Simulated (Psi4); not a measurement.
**CHBr2F (SMILES FC(Br)Br): M06-2X/6-31G(d) (spherical functions)**

Aim: the vertical ionisation energy of CHBr2F at M06-2X/6-31G* (spherical functions), from 2 runs. 

The results are computed with Psi4 1.11.

2 further runs of the same task are left out: 2 set aside as unsound or not needed.

## (1) The structure to begin with

CHBr2F has 5 atoms, charge 0, and is taken as a singlet. SMILES: `FC(Br)Br`. The shape is that of a PBE0-D4/def2-TZVP optimisation.

Bond lengths: F1–C2 1.338 Å, C2–Br3 1.927 Å, C2–Br4 1.927 Å, C2–H5 1.087 Å. Angles: F1–C2–Br3 109.7°, F1–C2–Br4 109.7°, Br3–C2–Br4 112.1°, F1–C2–H5 110.1°, Br3–C2–H5 107.6°, Br4–C2–H5 107.6°.

## (2) Energy and gradient at M06-2X/6-31G(d) (spherical functions)

Input file job.in:

```
memory 2200 mb

molecule {
  0 1
  F     -0.600920    -0.184840     1.263390
  C     -0.045380     0.120690     0.085480
  Br     1.772910    -0.516240     0.041810
  Br    -1.107080    -0.618300    -1.342960
  H     -0.019530     1.198700    -0.047720
  symmetry c1
  no_reorient
  no_com
}

set {
  basis                6-31G*
  puream               true
  e_convergence        1e-09
  d_convergence        1e-08
  scf_type             pk
  dft_radial_points    99
  dft_spherical_points 590
}

energy_value, wavefunction = gradient("m06-2x", return_wfn=True)
oeprop(wavefunction, "DIPOLE", "QUADRUPOLE", "WIBERG_LOWDIN_INDICES", title="M06-2X")
```

Started as:

```bash
psi4 job.in job.out -n 1
```

job.out:

```text
Psi4 1.11 release

gradient() will perform analytic gradient computation.

   => Loading Basis Set <=

    Name: 6-31G*
    Role: ORBITAL
    Keyword: BASIS

         ---------------------------------------------------------
                                   SCF
                              RKS Reference
                        1 Threads,   2098 MiB Core
         ---------------------------------------------------------

  ==> Geometry <==

    Molecular point group: c1
    Full point group: C1

    Geometry (in Angstrom), charge = 0, multiplicity = 1:

       Center              X                  Y                   Z               Mass
    ------------   -----------------  -----------------  -----------------  -----------------
         F           -0.600920000000    -0.184840000000     1.263390000000    18.998403162730
         C           -0.045380000000     0.120690000000     0.085480000000    12.000000000000
         BR           1.772910000000    -0.516240000000     0.041810000000    78.918337600000
         BR          -1.107080000000    -0.618300000000    -1.342960000000    78.918337600000
         H           -0.019530000000     1.198700000000    -0.047720000000     1.007825032230

  Running in c1 symmetry.

  Rotational constants: A =      0.09652  B =      0.04003  C =      0.03009 [cm^-1]
  Rotational constants: A =   2893.49465  B =   1200.20106  C =    901.95935 [MHz]
  Nuclear repulsion =  483.601908920114113

  Charge       = 0
  Multiplicity = 1
  Electrons    = 86
  Nalpha       = 43
  Nbeta        = 43

  ==> Algorithm <==

  SCF Algorithm Type is PK.
  DIIS enabled.
  MOM disabled.
  Fractional occupation disabled.
  Guess Type is SAD.
  Energy threshold   = 1.00e-09
  Density threshold  = 1.00e-08
  Integral threshold = 1.00e-12

  ==> Primary Basis <==

  Basis Set: 6-31G*
    Blend: 6-31G*
    Number of shells: 38
    Number of basis functions: 94
    Number of Cartesian functions: 102
    Spherical Harmonics?: true
    Max angular momentum: 2

  ==> DFT Potential <==

   => LibXC <=

    Version 7.1.2

   => Composite Functional: M06-2X <=

    Deriv               =              1
    GGA                 =           TRUE
    Meta                =           TRUE

    Exchange Hybrid     =           TRUE
    MP2 Hybrid          =          FALSE

   => Exchange Functionals <=

    1.0000   XC_HYB_MGGA_X_M06_2X

   => Exact (HF) Exchange <=

    0.5400               HF

   => Correlation Functionals <=

    1.0000   XC_MGGA_C_M06_2X

   => LibXC Density Thresholds  <==

    XC_MGGA_C_M06_2X:  1.00E-12
    XC_HYB_MGGA_X_M06_2X:  1.00E-15

   => Molecular Quadrature <=

    Radial Scheme          =       TREUTLER
    Pruning Scheme         =           NONE
    Nuclear Scheme         =       TREUTLER

    Blocking Scheme        =         OCTREE
    BS radius alpha        =              1
    Pruning alpha          =              1
    Radial Points          =             99
    Spherical Points       =            590
    Total Points           =         271721
    Total Blocks           =           2059
    Max Points             =            256
    Max Functions          =             82
    Weights Tolerance      =       1.00E-15

  ==> Integral Setup <==

  Using in-core PK algorithm.
   Calculation information:
      Number of atoms:                   5
      Number of AO shells:              38
      Number of primitives:            120
      Number of atomic orbitals:       102
      Number of basis functions:        94

      Integral cutoff                 1.00e-12
      Number of threads:                 1

  Performing in-core PK
  Using 19940690 doubles for integral storage.
  We computed 213248 shell quartets total.
  Whereas there are 274911 unique shell quartets.

  ==> DiskJK: Disk-Based J/K Matrices <==

    J tasked:                  Yes
    K tasked:                  Yes
    wK tasked:                  No
    Memory [MiB]:              595
    Schwarz Cutoff:          1E-12

  Cached 50.0% of DFT collocation blocks in 0.604 [GiB].

  Minimum eigenvalue in the overlap matrix is 1.6286271977E-02.
  Reciprocal condition number of the overlap matrix is 3.8047808804E-03.
    Using symmetric orthogonalization.

  ==> Pre-Iterations <==

  SCF Guess: Superposition of Atomic Densities via on-the-fly atomic UHF (no occupation information).

   -------------------------
    Irrep   Nso     Nmo
   -------------------------
     A         94      94
   -------------------------
    Total      94      94
   -------------------------

  ==> Iterations <==

                        Total Energy        Delta E     RMS |[F,P]|

   @RKS iter SAD: -5282.89235902988275   -5.28289e+03   0.00000e+00
   @RKS iter   1: -5285.69147062603952   -2.79911e+00   2.03352e-02 DIIS/ADIIS
   @RKS iter   2: -5285.83719615554037   -1.45726e-01   1.55921e-02 DIIS/ADIIS
   @RKS iter   3: -5286.19790825841665   -3.60712e-01   2.19547e-03 DIIS/ADIIS
   @RKS iter   4: -5286.21963483575746   -2.17266e-02   4.04524e-04 DIIS/ADIIS
   @RKS iter   5: -5286.22033206094147   -6.97225e-04   8.62777e-05 DIIS
   @RKS iter   6: -5286.22035540512115   -2.33442e-05   2.47621e-05 DIIS
   @RKS iter   7: -5286.22035746564870   -2.06053e-06   5.19410e-06 DIIS
   @RKS iter   8: -5286.22035761730149   -1.51653e-07   7.48367e-07 DIIS
   @RKS iter   9: -5286.22035762328414   -5.98266e-09   2.51521e-07 DIIS
   @RKS iter  10: -5286.22035762375708   -4.72937e-10   4.31911e-08 DIIS
   @RKS iter  11: -5286.22035762377709   -2.00089e-11   8.53889e-09 DIIS
  Energy and wave function converged.

  ==> Post-Iterations <==

   Electrons on quadrature grid:
      Ntotal   =   85.9999997992 ; deviation = -2.008e-07

    Orbital Energies [Eh]
    ---------------------

    Doubly Occupied:

       1A   -485.308246     2A   -485.308241     3A    -63.354380
       4A    -63.354367     5A    -57.179581     6A    -57.179577
       7A    -57.176850     8A    -57.176848     9A    -57.176802
      10A    -57.176801    11A    -25.293801    12A    -10.746935
      13A     -9.040431    14A     -9.040425    15A     -6.864957
      16A     -6.864955    17A     -6.853257    18A     -6.853254
      19A     -6.853085    20A     -6.853083    21A     -2.876061
      22A     -2.876050    23A     -2.872149    24A     -2.872133
      25A     -2.872016    26A     -2.872013    27A     -2.862213
      28A     -2.862210    29A     -2.862209    30A     -2.862207
      31A     -1.405091    32A     -0.956803    33A     -0.884790
      34A     -0.764865    35A     -0.648912    36A     -0.601999
      37A     -0.595524    38A     -0.475470    39A     -0.449506
      40A     -0.389379    41A     -0.369452    42A     -0.367969
      43A     -0.352196

    Virtual:

      44A     -0.014194    45A      0.042536    46A      0.132967
      47A      0.158286    48A      0.254571    49A      0.305661
      50A      0.342584    51A      0.354059    52A      0.366282
      53A      0.372693    54A      0.388967    55A      0.404341
      56A      0.483785    57A      0.536779    58A      0.571700
      59A      0.603399    60A      0.626599    61A      0.639479
      62A      0.652793    63A      0.689228    64A      0.736136
      65A      0.821558    66A      0.856012    67A      0.885634
      68A      0.923774    69A      0.975219    70A      1.210266
      71A      1.282707    72A      1.374100    73A      1.418182
      74A      1.547047    75A      1.563070    76A      1.838139
      77A      1.849583    78A      2.030664    79A      2.042394
      80A      2.077041    81A      2.201539    82A      2.461276
      83A      2.467074    84A      3.045768    85A      4.873953
      86A      4.878487    87A      4.881134    88A      4.883568
      89A      4.906767    90A      4.949453    91A      4.960649
      92A      5.019255    93A      5.118970    94A      5.127917

    Final Occupation by Irrep:
              A
    DOCC [    43 ]
    NA   [    43 ]
    NB   [    43 ]

  @RKS Final Energy: -5286.22035762377709

   => Energetics <=

    Nuclear Repulsion Energy =            483.6019089201141128
    One-Electron Energy =               -8320.5459577404344600
    Two-Electron Energy =                2644.5355316637833312
    DFT Exchange-Correlation Energy =     -93.8118404672405148
    Empirical Dispersion Energy =           0.0000000000000000
    VV10 Nonlocal Energy =                  0.0000000000000000
    Total Energy =                      -5286.2203576237770903

Computation Completed

Properties will be evaluated at   0.000000,   0.000000,   0.000000 [a0]

Properties computed using the SCF density matrix

 Multipole Moments:

 ------------------------------------------------------------------------------------
     Multipole            Electronic (a.u.)      Nuclear  (a.u.)        Total (a.u.)
 ------------------------------------------------------------------------------------

 L = 1.  Multiply by 2.5417464519 to convert [e a0] to [Debye]
 Dipole X            :        -33.2399273           33.2666631            0.0267358
 Dipole Y            :         75.0458138          -74.5489776            0.4968362
 Dipole Z            :         63.6001878          -63.6924254           -0.0922375
 Magnitude           :                                                    0.5060324

 ------------------------------------------------------------------------------------

	total time  =         12 seconds =       0.20 minutes

         ------------------------------------------------------------
                                   SCF GRAD
         ------------------------------------------------------------

  ==> Geometry <==

    Molecular point group: c1
    Full point group: C1

    Geometry (in Angstrom), charge = 0, multiplicity = 1:

       Center              X                  Y                   Z               Mass
    ------------   -----------------  -----------------  -----------------  -----------------
         F           -0.600920000000    -0.184840000000     1.263390000000    18.998403162730
         C           -0.045380000000     0.120690000000     0.085480000000    12.000000000000
         BR           1.772910000000    -0.516240000000     0.041810000000    78.918337600000
         BR          -1.107080000000    -0.618300000000    -1.342960000000    78.918337600000
         H           -0.019530000000     1.198700000000    -0.047720000000     1.007825032230

  Nuclear repulsion =  483.601908920114113

  ==> Basis Set <==

  Basis Set: 6-31G*
    Blend: 6-31G*
    Number of shells: 38
    Number of basis functions: 94
    Number of Cartesian functions: 102
    Spherical Harmonics?: true
    Max angular momentum: 2

  ==> DirectJKGrad: Integral-Direct SCF Gradients <==

    Gradient:                    1
    J tasked:                  Yes
    K tasked:                  Yes
    wK tasked:                  No
    Integrals threads:           1
    Schwarz Cutoff:          1E-12

  ==> DFT Potential <==

   => LibXC <=

    Version 7.1.2

   => Composite Functional: M06-2X <=

    Deriv               =              1
    GGA                 =           TRUE
    Meta                =           TRUE

    Exchange Hybrid     =           TRUE
    MP2 Hybrid          =          FALSE

   => Exchange Functionals <=

    1.0000   XC_HYB_MGGA_X_M06_2X

   => Exact (HF) Exchange <=

    0.5400               HF

   => Correlation Functionals <=

    1.0000   XC_MGGA_C_M06_2X

   => LibXC Density Thresholds  <==

    XC_MGGA_C_M06_2X:  1.00E-12
    XC_HYB_MGGA_X_M06_2X:  1.00E-15

   => Molecular Quadrature <=

    Radial Scheme          =       TREUTLER
    Pruning Scheme         =           NONE
    Nuclear Scheme         =       TREUTLER

    Blocking Scheme        =         OCTREE
    BS radius alpha        =              1
    Pruning alpha          =              1
    Radial Points          =             99
    Spherical Points       =            590
    Total Points           =         271721
    Total Blocks           =           2059
    Max Points             =            256
    Max Functions          =             82
    Weights Tolerance      =       1.00E-15

  -Total Gradient:
     Atom            X                  Y                   Z
    ------   -----------------  -----------------  -----------------
       1       -0.000286976788     0.001084582301     0.000517184448
       2        0.000546813850    -0.003897154240    -0.000852452010
       3       -0.002089670182     0.001197003259    -0.000770890924
       4        0.001834399977     0.001335922640     0.001116074947
       5        0.000053293820     0.000043493151    -0.000112849259

	total time  =          6 seconds =       0.10 minutes

Properties will be evaluated at   0.000000,   0.000000,   0.000000 [a0]

Properties computed using the M06-2X density matrix

 Multipole Moments:

 ------------------------------------------------------------------------------------
     Multipole            Electronic (a.u.)      Nuclear  (a.u.)        Total (a.u.)
 ------------------------------------------------------------------------------------

 L = 1.  Multiply by 2.5417464519 to convert [e a0] to [Debye]
 Dipole X            :        -33.2399273           33.2666631            0.0267358
 Dipole Y            :         75.0458138          -74.5489776            0.4968362
 Dipole Z            :         63.6001878          -63.6924254           -0.0922375
 Magnitude           :                                                    0.5060324

 L = 2.  Multiply by 1.3450342976 to convert [e a0^2] to [Debye ang]
 Quadrupole XX       :       -592.9727263          557.7001255          -35.2726008
 Quadrupole XY       :         25.2936368          -25.4705767           -0.1769399
 Quadrupole XZ       :       -170.1791374          170.6112788            0.4321414
 Quadrupole YY       :       -122.1356959           87.6329401          -34.5027558
 Quadrupole YZ       :        -93.2709626           93.5971040            0.3261413
 Quadrupole ZZ       :       -313.0964897          277.1026467          -35.9938430
 Traceless XX        :       -250.2377557          250.2215547           -0.0162010
 Traceless YY        :        220.5992747         -219.8456307            0.7536441
 Traceless ZZ        :         29.6384810          -30.3759241           -0.7374431

 ------------------------------------------------------------------------------------

  Wiberg Bond Indices using Orthogonal Lowdin Orbitals:

  Irrep: 1 Size: 5 x 5

                 1                   2                   3                   4                   5

    1     0.00000000000000     1.26831454587776     0.09522684669308     0.09522685329508     0.03274104357738
    2     1.26831454587776     0.00000000000000     1.16947364860040     1.16947677514275     0.89757417796006
    3     0.09522684669308     1.16947364860040     0.00000000000000     0.11625454303681     0.03264181510183
    4     0.09522685329508     1.16947677514275     0.11625454303681     0.00000000000000     0.03264204361904
    5     0.03274104357738     0.89757417796006     0.03264181510183     0.03264204361904     0.00000000000000

  Atomic Valences:

 #  #
 Irrep: 1
      1:    1.491509289443296
      2:    4.504839147580973
      3:    1.413596853432106
      4:    1.413600215093670
      5:    0.995599080258303

    Psi4 run time: 0:00:18.29
```

Run time: 19 s. Hardware: 1 thread of AMD EPYC 9R45 (Zen 5), shared host; peak memory 1 GiB.

[end of part 1 of 2]
